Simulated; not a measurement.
# GaC2N2: one candidate of a structure search, part 3 of 3

Aim: relax a trial structure of GaC2N2 and see where it ends.

DFT PBE, scalar-relativistic, plane waves, PAW. The steps go on from the part before.

**5. Spin check on a coarse mesh**

input.yaml

```yaml
crystal:
  lattice:
    - [5.8140109322, 0.0, 0.0]
    - [0.0, 5.8140109322, 0.0]
    - [0.0, 0.0, 5.8140109322]
  atoms:
    - { symbol: Ga, position: [0.0, 0.0, 0.0] }
    - { symbol: Ga, position: [0.5, 0.5, 0.5] }
    - { symbol: C, position: [0.1951302214, 0.1951302214, 0.1951302214], spin: 1.0 }
    - { symbol: C, position: [0.1951302214, 0.8048697786, 0.8048697786], spin: 1.0 }
    - { symbol: C, position: [0.8048697786, 0.1951302214, 0.8048697786], spin: 1.0 }
    - { symbol: C, position: [0.8048697786, 0.8048697786, 0.1951302214], spin: 1.0 }
    - { symbol: "N", position: [0.3127396567, 0.3127396567, 0.3127396567], spin: 1.0 }
    - { symbol: "N", position: [0.3127396567, 0.6872603433, 0.6872603433], spin: 1.0 }
    - { symbol: "N", position: [0.6872603433, 0.3127396567, 0.6872603433], spin: 1.0 }
    - { symbol: "N", position: [0.6872603433, 0.6872603433, 0.3127396567], spin: 1.0 }
basis:
  ecutwfc: 420
kpoints:
  mp_grid: { grid: [4, 4, 4] }
hamiltonian:
  xc: pbe
scf:
  occupations: { method: gaussian, width: 0.1 }
  lower_state_search: "off"
output:
  forces: true
  stress: true
  eigenvalues: true
  populations: true
magnetization:
  spin_polarized: true
```

Command:

```
dft run input.yaml --threads 1 --pin off --max-ram 2560MiB --backend cpu --events-out ev --progress --plain --runs-dir out
```

The program printed, shortened:

```text
[...]
SCF converged after 19 iterations
Magnetization: 0.9434 μB (31.4717 up, 30.5283 down)
Absolute magnetization: 0.9580 μB (∫|ρ↑−ρ↓|, with the PAW one-centre terms)
Spin contamination: 0.0006 ħ² per cell (⟨S²⟩ above its minimum at these occupations)
[...]
Free energy (F): -10099.457566 eV
[...]
E sigma→0 (E₀):  -10099.440418 eV
Entropy (-TS):   -0.034296 eV (-3.430 meV/atom)
Fermi energy:    3.876933 eV
[...]
--- Löwdin populations: 10 sites ---
  site symbol       q [e]    m [muB]
     0     Ga     12.5355     0.0927
     1     Ga     12.1534     0.0823
     2      C      4.0037     0.1327
     3      C      4.0037     0.1327
     4      C      4.0037     0.1327
     5      C      4.0037     0.1327
     6      N      5.2086     0.0520
     7      N      5.2086     0.0520
     8      N      5.2086     0.0520
     9      N      5.2086     0.0520
  spilling = 0.007454 (of n_electrons = 62.000000)
```

It took 17 s on 1 thread of AMD EPYC 9R14 (Zen 4), shared host; peak memory 0.49 GiB.

Site by site:

| atom | moment in the atom's sphere (μB) | Löwdin electrons |
| --- | --- | --- |
| Ga1 | 0.01 | 12.54 |
| Ga2 | 0.01 | 12.15 |
| C3 | 0.03 | 4.00 |
| C4 | 0.03 | 4.00 |
| C5 | 0.03 | 4.00 |
| C6 | 0.03 | 4.00 |
| N7 | 0.02 | 5.21 |
| N8 | 0.02 | 5.21 |
| N9 | 0.02 | 5.21 |
| N10 | 0.02 | 5.21 |

The Löwdin counts miss 0.46 of the 62 electrons, which the atomic orbitals do not span, so they are no charges.

The same cell is solved with trial moments on C and N. The largest site moment that stays is 0.03 μB and the cell's total 0.94 μB. The workflow keeps spin only above 0.25 μB on a site, so the next run goes without spin, although a moment survived, so a magnetic state may lie a little lower.

**6. Full relaxation**

The end of the coarse run is made exact in the group found at a tolerance of 0.06 Å and reduced to its primitive cell.

input.yaml

```yaml
crystal:
  lattice:
    - [5.8140109322, 0.0, 0.0]
    - [0.0, 5.8140109322, 0.0]
    - [0.0, 0.0, 5.8140109322]
  atoms:
    - { symbol: Ga, position: [0.0, 0.0, 0.0] }
    - { symbol: Ga, position: [0.5, 0.5, 0.5] }
    - { symbol: C, position: [0.1951302214, 0.1951302214, 0.1951302214] }
    - { symbol: C, position: [0.1951302214, 0.8048697786, 0.8048697786] }
    - { symbol: C, position: [0.8048697786, 0.1951302214, 0.8048697786] }
    - { symbol: C, position: [0.8048697786, 0.8048697786, 0.1951302214] }
    - { symbol: "N", position: [0.3127396567, 0.3127396567, 0.3127396567] }
    - { symbol: "N", position: [0.3127396567, 0.6872603433, 0.6872603433] }
    - { symbol: "N", position: [0.6872603433, 0.3127396567, 0.6872603433] }
    - { symbol: "N", position: [0.6872603433, 0.6872603433, 0.3127396567] }
basis:
  ecutwfc: 420
kpoints:
  mp_grid: { grid: [8, 8, 8] }
hamiltonian:
  xc: pbe
scf:
  occupations: { method: gaussian, width: 0.1 }
output:
  forces: true
  stress: true
  eigenvalues: true
relax:
  adjacent_minimum: "off"
  f_tol: 0.01
  max_steps: 80
  cell: { stress_tol: 0.05 }
```

Command:

```
dft run input.yaml --threads 1 --pin off --max-ram 2560MiB --backend cpu --events-out ev --progress --plain --runs-dir out
```

The program printed:

```text
Warning: RAYON_NUM_THREADS=1 ignored (pool sized by the plan → 1); use --threads N
[... 10 set-up lines as earlier in the session ...]
Crystal: 10 atoms, lattice volume = 196.529 Å³
Basis set: ecut = 420 eV, 3887 PW (Γ), exchange–correlation on 80×80×80 points (8 copies of the dense FFT grid, shifted against one another)
Bands: 41, of which v1, the nominal top of the filled ones, is band 31 counted from 1 (30 counted from 0)
[... 2 set-up lines as earlier in the session ...]
k-points: 35 of 512 (time reversal used)
[... 10 set-up lines as earlier in the session ...]
SCF iter   1: F=—  HF=-10099.446913 eV  |F-HF|=—  |Δ(HF+E_count)|=         —  Δρ=4.64e-3  dr2=7.69e-2  ethr=1.77e-3  ⟨swp⟩=6.6  Hψ=6626  notcnv=0
preconditioner: auto → LDOS  [metal: Δε(μ)=0.007 eV  Ē_g=14.065 eV  σ=0.100 eV  W_gap=0.04  n_scr=32 (ndim 8)  ℏωp=20.9 eV  f_vac=0.282  D(μ)=9.20/eV (n_scr^D=80)  β→1.0]
SCF iter   2: F=—  HF=-10099.454411 eV  |F-HF|=—  |Δ(HF+E_count)|=   7.50e-3  Δρ=2.29e-3  dr2=2.36e-2  ethr=1.24e-4  ⟨swp⟩=2.0  Hψ=2400  notcnv=0  defer=48
SCF iter   3: F=—  HF=-10099.453408 eV  |F-HF|=—  |Δ(HF+E_count)|=   1.00e-3  Δρ=1.53e-3  dr2=1.21e-2  ethr=3.80e-5  ⟨swp⟩=3.0  Hψ=2666  notcnv=0  defer=48
SCF iter   4: F=—  HF=-10099.451392 eV  |F-HF|=—  |Δ(HF+E_count)|=   2.02e-3  Δρ=7.81e-4  dr2=2.10e-3  ethr=1.94e-5  ⟨swp⟩=2.0  Hψ=2265  notcnv=0  defer=48
SCF iter   5: F=—  HF=-10099.450814 eV  |F-HF|=—  |Δ(HF+E_count)|=   5.79e-4  Δρ=4.72e-4  dr2=6.97e-4  ethr=3.39e-6  ⟨swp⟩=2.1  Hψ=2314  notcnv=0  defer=48
SCF iter   6: F=—  HF=-10099.450686 eV  |F-HF|=—  |Δ(HF+E_count)|=   1.27e-4  Δρ=1.62e-4  dr2=7.45e-5  ethr=1.12e-6  ⟨swp⟩=2.0  Hψ=2303  notcnv=0  defer=48
SCF iter   7: F=—  HF=-10099.450714 eV  |F-HF|=—  |Δ(HF+E_count)|=   2.74e-5  Δρ=5.83e-5  dr2=6.25e-6  ethr=1.20e-7  ⟨swp⟩=2.0  Hψ=2373  notcnv=0  defer=48
SCF iter   8: F=—  HF=-10099.450715 eV  |F-HF|=—  |Δ(HF+E_count)|=   8.68e-7  Δρ=3.26e-5  dr2=1.40e-6  ethr=1.01e-8  ⟨swp⟩=2.0  Hψ=2335  notcnv=0  defer=48
SCF iter   9: F=—  HF=-10099.450714 eV  |F-HF|=—  |Δ(HF+E_count)|=   7.49e-7  Δρ=8.81e-6  dr2=1.47e-7  ethr=2.25e-9  ⟨swp⟩=2.0  Hψ=2255  notcnv=0  defer=48
SCF iter  10: F=-10099.450714 eV  HF=-10099.450714 eV  |F-HF|=1.38e-9  |Δ(HF+E_count)|=   8.77e-8  Δρ=1.62e-6  dr2=6.22e-9  ethr=1.61e-10  ⟨swp⟩=10.2  Hψ=6144  notcnv=0
SCF 1 converged in 10 iterations: F = -10099.450714 eV  dr2 = 6.22e-9
relax step   1: F+E_penalty+E_count = -10099.45071410 eV  Δ(F+E_penalty+E_count) = +0.000e0 eV  max|allowed force component| = 2.895e-2 eV/Å  Δτ_max = 0.0000 Å  P = +0.023 GPa  Ω = 196.529 Å³  (10 SCF iters, dr2 threshold 1.00e-7 eV, accepted)
Crystal: 10 atoms, lattice volume = 196.557 Å³
[... 2 set-up lines as earlier in the session ...]
iter 1 solved again at ethr=1.65e-7 eV; its pass at ethr=3.10e-3 eV (dr2=1.02e-4 eV) is discarded
SCF iter   1: F=—  HF=-10099.450777 eV  |F-HF|=—  |Δ(HF+E_count)|=         —  Δρ=2.12e-4  dr2=8.01e-5  ethr=1.65e-7  ⟨swp⟩=1.1  Hψ=5164  notcnv=0
preconditioner: auto → LDOS  [metal: Δε(μ)=0.012 eV  Ē_g=14.071 eV  σ=0.100 eV  W_gap=0.07  n_scr=32 (ndim 8)  ℏωp=20.9 eV  f_vac=0.287  D(μ)=9.21/eV (n_scr^D=80)  β→1.0]
SCF iter   2: F=—  HF=-10099.450762 eV  |F-HF|=—  |Δ(HF+E_count)|=   1.51e-5  Δρ=4.95e-5  dr2=7.29e-6  ethr=1.29e-7  ⟨swp⟩=2.1  Hψ=2533  notcnv=0
SCF iter   3: F=—  HF=-10099.450761 eV  |F-HF|=—  |Δ(HF+E_count)|=   1.24e-6  Δρ=3.04e-5  dr2=4.21e-6  ethr=1.18e-8  ⟨swp⟩=2.3  Hψ=2370  notcnv=0
SCF iter   4: F=—  HF=-10099.450760 eV  |F-HF|=—  |Δ(HF+E_count)|=   3.97e-7  Δρ=1.91e-5  dr2=1.02e-6  ethr=6.80e-9  ⟨swp⟩=2.0  Hψ=2228  notcnv=0
SCF iter   5: F=—  HF=-10099.450760 eV  |F-HF|=—  |Δ(HF+E_count)|=   4.58e-7  Δρ=7.34e-6  dr2=2.30e-7  ethr=1.64e-9  ⟨swp⟩=2.0  Hψ=1941  notcnv=0
SCF iter   6: F=-10099.450760 eV  HF=-10099.450760 eV  |F-HF|=8.57e-9  |Δ(HF+E_count)|=   3.30e-8  Δρ=3.25e-6  dr2=3.57e-8  ethr=8.45e-11  ⟨swp⟩=3.3  Hψ=5443  notcnv=0
SCF 2 converged in 6 iterations: F = -10099.450760 eV  dr2 = 3.57e-8
relax step   2: F+E_penalty+E_count = -10099.45075995 eV  Δ(F+E_penalty+E_count) = -4.585e-5 eV  max|allowed force component| = 7.234e-3 eV/Å  Δτ_max = 0.0008 Å  P = -0.004 GPa  Ω = 196.557 Å³  energy of the carried Pulay correction = -5.518e-5 eV  (6 SCF iters, dr2 threshold 5.24e-8 eV, accepted)
[... 1 set-up line as earlier in the session ...]
iter 1 solved again at ethr=1.24e-7 eV; its pass at ethr=3.10e-3 eV (dr2=7.69e-5 eV) is discarded
SCF iter   1: F=—  HF=-10099.451034 eV  |F-HF|=—  |Δ(HF+E_count)|=         —  Δρ=4.76e-6  dr2=5.35e-8  ethr=1.24e-7  ⟨swp⟩=3.1  Hψ=10401  notcnv=0
SCF iter   2: F=—  HF=-10099.451036 eV  |F-HF|=—  |Δ(HF+E_count)|=   1.90e-6  Δρ=2.60e-6  dr2=1.67e-8  ethr=8.62e-11  ⟨swp⟩=3.0  Hψ=3020  notcnv=0
SCF iter   3: F=—  HF=-10099.451036 eV  |F-HF|=—  |Δ(HF+E_count)|=   5.15e-9  Δρ=1.90e-6  dr2=1.06e-8  ethr=2.69e-11  ⟨swp⟩=2.0  Hψ=2392  notcnv=0
SCF iter   4: F=—  HF=-10099.451036 eV  |F-HF|=—  |Δ(HF+E_count)|=   2.40e-9  Δρ=9.13e-7  dr2=2.90e-9  ethr=1.71e-11  ⟨swp⟩=2.0  Hψ=2319  notcnv=0
SCF iter   5: F=—  HF=-10099.451036 eV  |F-HF|=—  |Δ(HF+E_count)|=  5.86e-10  Δρ=6.06e-7  dr2=1.49e-9  ethr=4.67e-12  ⟨swp⟩=2.2  Hψ=2188  notcnv=0
SCF iter   6: F=—  HF=-10099.451036 eV  |F-HF|=—  |Δ(HF+E_count)|=  1.86e-10  Δρ=3.08e-7  dr2=4.02e-10  ethr=2.40e-12  ⟨swp⟩=2.4  Hψ=1992  notcnv=0
SCF iter   7: F=-10099.451036 eV  HF=-10099.451036 eV  |F-HF|=7.82e-11  |Δ(HF+E_count)|=  4.18e-11  Δρ=1.60e-7  dr2=5.67e-11  ethr=1.00e-12  ⟨swp⟩=3.9  Hψ=6560  notcnv=0
SCF 3 converged in 7 iterations: F = -10099.451036 eV  dr2 = 5.67e-11
relax step   3: F+E_penalty+E_count = -10099.45103636 eV  Δ(F+E_penalty+E_count) = -2.764e-4 eV  max|allowed force component| = 7.191e-3 eV/Å  Δτ_max = 0.0000 Å  P = -0.003 GPa  Ω = 196.557 Å³  stress off target by 3.18e-3 GPa  SCF on the basis re-selected at this cell (its energy is not comparable with the rows above)  (7 SCF iters)
basis re-selected at this cell: Δ(F+E_penalty+E_count) = -2.764e-4 eV, ΔP = +0.000 GPa vs the last step (what re-selecting the basis moved, of the pressure what is left beyond the Pulay correction that the steps carried, after the strain that the cell walked since its last selection, with what the two solves' SCF thresholds leave and, on support functions, any second-order correction that the steps lacked; it is no measure of the basis error at this ecutwfc). This SCF's stress stands 3.18e-3 GPa from its target on what of the cell is left free (relax.cell.stress_tol is 5.00e-2 GPa) and its largest allowed force component is 7.19e-3 eV/Å (relax.f_tol is 1.00e-2 eV/Å): within both
SCF converged after 7 iterations
Free energy (F): -10099.451036 eV
Harris-Foulkes:  -10099.451036 eV  (|F-HF|=7.82e-11)
Internal energy: -10099.405006 eV  (E = F + TS)
E sigma→0 (E₀):  -10099.428021 eV
Entropy (-TS):   -0.046030 eV (-4.603 meV/atom)
Fermi energy:    3.871492 eV
--- Per-component energies (eV) ---
  E_band       = -526.793321
  E_kinetic    = 1088.700055
  E_local      = -7718.753172  (includes V_loc(G=0)·N_el)
  E_nonlocal   = 1159.634911
  E_hartree    = 3262.491259
  E_xc         = -552.528650
  E_vxc        = -635.032157  (∫ρ·V_xc dr)
  E_paw        = -4896.457008  (= ΣΔE_a)
  E_vpaw       = -946.325945  (= ΣTr[D̂ρ^β])
  E_aug_tail   = 0.000189  (compensation charges beyond the density's cutoff)
  E_ewald      = -2442.492590
  E_smearing   = -0.046030  (= −TS)
  E_closure    = 0.000000  (closes the sum)
  Σ components = -10099.451036   (vs F -10099.451036, Δ=0.00e0)
--- Forces (eV/Å), atoms counted from 1 ---
  atom   1  Ga     0.00000000    -0.00000000    -0.00000000
  atom   2  Ga     0.00000000    -0.00000000     0.00000000
  atom   3  C      0.00226675     0.00226675     0.00226675
  atom   4  C      0.00226675    -0.00226675    -0.00226675
  atom   5  C     -0.00226675     0.00226675    -0.00226675
  atom   6  C     -0.00226675    -0.00226675     0.00226675
  atom   7  N      0.00719077     0.00719077     0.00719077
  atom   8  N      0.00719077    -0.00719077    -0.00719077
  atom   9  N     -0.00719077     0.00719077    -0.00719077
  atom  10  N     -0.00719077    -0.00719077     0.00719077
  max |Σ_I F_I| component: 3.30e-17 eV/Å
--- Stress (GPa, compression-positive) ---
       -0.003182       0.000000      -0.000000
        0.000000      -0.003182      -0.000000
        0.000000      -0.000000      -0.003182
  P = ⅓ Tr σ = -0.0032 GPa (-0.032 kbar)
--- Band table (eV; the first three rows and the last of 35) ---
  k-point 0: bands = ["-16.7656", "-16.5810", "-16.5810", "-16.5810", "-13.6929", "-13.6929", "-13.6929", "-13.5280", "-13.5280", "-13.1451", "-13.1451", "-13.1451", "-12.9768", "-12.9768", "-9.3936", "-7.3649", "-6.3175", "-6.3175", "-6.3175", "-3.3848", "-3.3848", "-3.3848", "-3.0732", "-3.0732", "-2.5678", "-2.5678", "-2.5678", "-2.4633", "-2.4633", "-2.4633", "3.6732", "3.6732", "3.6732", "4.4884", "4.4884", "5.3152", "6.2031", "6.2031", "6.2031", "6.7522", "8.5119"]
  k-point 1: bands = ["-16.7606", "-16.5858", "-16.5809", "-16.5809", "-13.6931", "-13.6928", "-13.6928", "-13.5280", "-13.5279", "-13.1467", "-13.1451", "-13.1451", "-12.9768", "-12.9767", "-9.3574", "-7.5155", "-6.3164", "-6.3164", "-6.1599", "-3.5196", "-3.4221", "-3.4221", "-3.0532", "-2.9811", "-2.5748", "-2.5508", "-2.5508", "-2.4883", "-2.4370", "-2.4370", "3.6998", "3.6998", "3.7006", "4.4687", "4.5372", "5.4185", "6.1030", "6.1030", "6.1418", "6.7990", "8.4086"]
  k-point 2: bands = ["-16.7475", "-16.5989", "-16.5809", "-16.5809", "-13.6937", "-13.6925", "-13.6925", "-13.5280", "-13.5277", "-13.1507", "-13.1451", "-13.1451", "-12.9768", "-12.9766", "-9.2574", "-7.8105", "-6.3141", "-6.3141", "-5.8483", "-3.7568", "-3.5000", "-3.5000", "-2.9966", "-2.8664", "-2.5867", "-2.5582", "-2.5408", "-2.5408", "-2.3553", "-2.3553", "3.7700", "3.7700", "3.7835", "4.4033", "4.6694", "5.7098", "5.8708", "5.8708", "5.9782", "6.9093", "8.1265"]
  k-point 34: bands = ["-16.7046", "-16.5992", "-16.5992", "-16.5992", "-13.6931", "-13.6931", "-13.6931", "-13.5272", "-13.5272", "-13.1446", "-13.1446", "-13.1446", "-12.9760", "-12.9760", "-9.4380", "-7.2809", "-6.3682", "-6.3682", "-6.3682", "-3.4563", "-3.4563", "-3.4563", "-2.9928", "-2.9928", "-2.9928", "-2.5529", "-2.5529", "-2.3214", "-2.3214", "-2.3214", "4.1376", "4.1376", "4.1376", "4.6044", "4.6044", "5.9296", "6.1127", "6.1127", "6.1127", "7.9340", "7.9340"]
--- Relaxed structure (2 steps of the walk, 2 accepted, 1 SCFs on fresh bases) ---
  F+E_penalty+E_count = -10099.45103636 eV   max|allowed force component| = 7.191e-3 eV/Å   (the final SCF, on the basis selected at the relaxed cell)
  cell:  # Å, volume = 196.5573 Å³
    - [5.814285647608162, 7.302484372468269e-34, 1.4123486258839729e-33]
    - [7.302484372468269e-34, 5.814285647608162, 8.9876730738071e-34]
    - [1.4123486258839729e-33, 8.9876730738071e-34, 5.814285647608162]
  atoms:
    - { symbol: Ga, position: [2.797213967592377e-21, 2.797213967592057e-21, -2.797213967592048e-21] }
    - { symbol: Ga, position: [0.49999999999999994, 0.49999999999999994, 0.49999999999999994] }
    - { symbol: C, position: [0.195195196323501, 0.195195196323501, 0.195195196323501] }
    - { symbol: C, position: [0.195195196323501, 0.8048048036764988, 0.8048048036764988] }
    - { symbol: C, position: [0.8048048036764988, 0.195195196323501, 0.8048048036764988] }
    - { symbol: C, position: [0.8048048036764988, 0.8048048036764988, 0.195195196323501] }
    - { symbol: N, position: [0.3128230624086022, 0.3128230624086022, 0.3128230624086022] }
    - { symbol: N, position: [0.3128230624086022, 0.6871769375913976, 0.6871769375913976] }
    - { symbol: N, position: [0.6871769375913976, 0.3128230624086022, 0.6871769375913976] }
    - { symbol: N, position: [0.6871769375913976, 0.6871769375913976, 0.3128230624086022] }
```

Run time: 47 s. Hardware: 1 thread of AMD EPYC 9R14 (Zen 4), shared host; peak memory 0.55 GiB.

The steps of the relaxation:

```
step  energy from step 1 (eV/cell)  largest force component (eV/Å)  pressure (GPa)  volume (Å³)
   1                        0.0000                          0.0290            0.02       196.53
   2                        0.0000                          0.0072            0.00       196.56
   3                       -0.0003                          0.0072            0.00       196.56
```

Step 1 is the start. Step 3 repeats the geometry before it on a plane-wave basis chosen anew for that cell, so its energy need not be comparable with the rows above.

|  | before | after | change |
| --- | --- | --- | --- |
| a (Å) | 5.814 | 5.814 | 0.0 % |
| b (Å) | 5.814 | 5.814 | 0.0 % |
| c (Å) | 5.814 | 5.814 | 0.0 % |
| volume (Å³/atom) | 19.65 | 19.66 | 0.0 % |
| shortest distance (Å) | 1.184 | 1.185 | 0.0 % |
| space group (0.01 Å) | P-43m | P-43m | same |

Forces and stress were held to the start's 24 operations: a distortion of lower symmetry was not tested.

**7. The same system, input altered**

input.yaml

```yaml
crystal:
  lattice:
    - [5.8142856476, 0.0, 0.0]
    - [0.0, 5.8142856476, 0.0]
    - [0.0, 0.0, 5.8142856476]
  atoms:
    - { symbol: Ga, position: [0.0, 0.0, 0.0] }
    - { symbol: Ga, position: [0.5, 0.5, 0.5] }
    - { symbol: C, position: [0.1951951963, 0.1951951963, 0.1951951963] }
    - { symbol: C, position: [0.1951951963, 0.8048048037, 0.8048048037] }
    - { symbol: C, position: [0.8048048037, 0.1951951963, 0.8048048037] }
    - { symbol: C, position: [0.8048048037, 0.8048048037, 0.1951951963] }
    - { symbol: "N", position: [0.3128230624, 0.3128230624, 0.3128230624] }
    - { symbol: "N", position: [0.3128230624, 0.6871769376, 0.6871769376] }
    - { symbol: "N", position: [0.6871769376, 0.3128230624, 0.6871769376] }
    - { symbol: "N", position: [0.6871769376, 0.6871769376, 0.3128230624] }
basis:
  ecutwfc: 420
kpoints:
  mp_grid: { grid: [8, 8, 8] }
hamiltonian:
  xc: pbe
  hubbard: { sites: [{ species: Ga, l: f, u_eff: 30.0 }] }
scf:
  occupations: { method: gaussian, width: 0.1 }
  max_iter: 60
output:
  forces: true
  eigenvalues: true
  stress: true
```

Command:

```
dft run input.yaml --threads 1 --pin off --max-ram 2560MiB --backend cpu --events-out ev --progress --plain --runs-dir out
```

The program printed:

```text
Error: inconsistent input (hamiltonian.hubbard.sites[].l, hamiltonian.hubbard.sites[].shell): the file of Ga doesn't list 4f, and it can't be added: PBE doesn't bind the shell 4f of the free atom, whose level lies at +1.02 eV. Type an atom or ion with it (hamiltonian.pseudopotentials.projection_atoms), take another file or name another shell
```

Wall time 0.11 s (1 thread of AMD EPYC 9R14 (Zen 4), shared host); peak memory 0.092 GiB.

**8. Diagnosis**

The program refused the input before any cycle. Its message: «inconsistent input (hamiltonian.hubbard.sites[].l, hamiltonian.hubbard.sites[].shell): the file of Ga doesn't list 4f, and it can't be added: PBE doesn't bind the shell 4f of the free atom, whose level lies at +1.02 eV ...»

The suspect setting: hamiltonian.hubbard.sites is [{species: Ga, l: f, u_eff: 30.0}]. The Hubbard term names a species or shell that the system's potentials don't have.

What to do: delete hamiltonian.hubbard.sites.

**9. Results**

What follows sums up all 3 parts. Changes of volume or cell count from the first structure of part 1.

| quantity | value |
| --- | --- |
| symmetry at the end (tolerance 0.05 Å) | space group P-43m (No. 215) |
| conventional cell | a = 5.814 Å, b = 5.814 Å, c = 5.814 Å, α = 90.00°, β = 90.00°, γ = 90.00° |
| volume | 19.66 Å³/atom |
| energy over the elements (uncorrected; H, N, O, F and Cl as molecules) | +0.64 eV/atom |
| gap on the mesh | none (metal) |

**Reading.** The space group P-43m (No. 215) is kept, and the volume per atom shrinks by 0.9 % from the first guess. With a positive formation energy it can't be a ground state. No finished test with a distortion of lower symmetry is shown, so the end may be a saddle point. Some metallic runs here have no spin polarisation while others do; where cell and settings agree, the difference is what magnetism gains. Other magnetic orders were not searched.
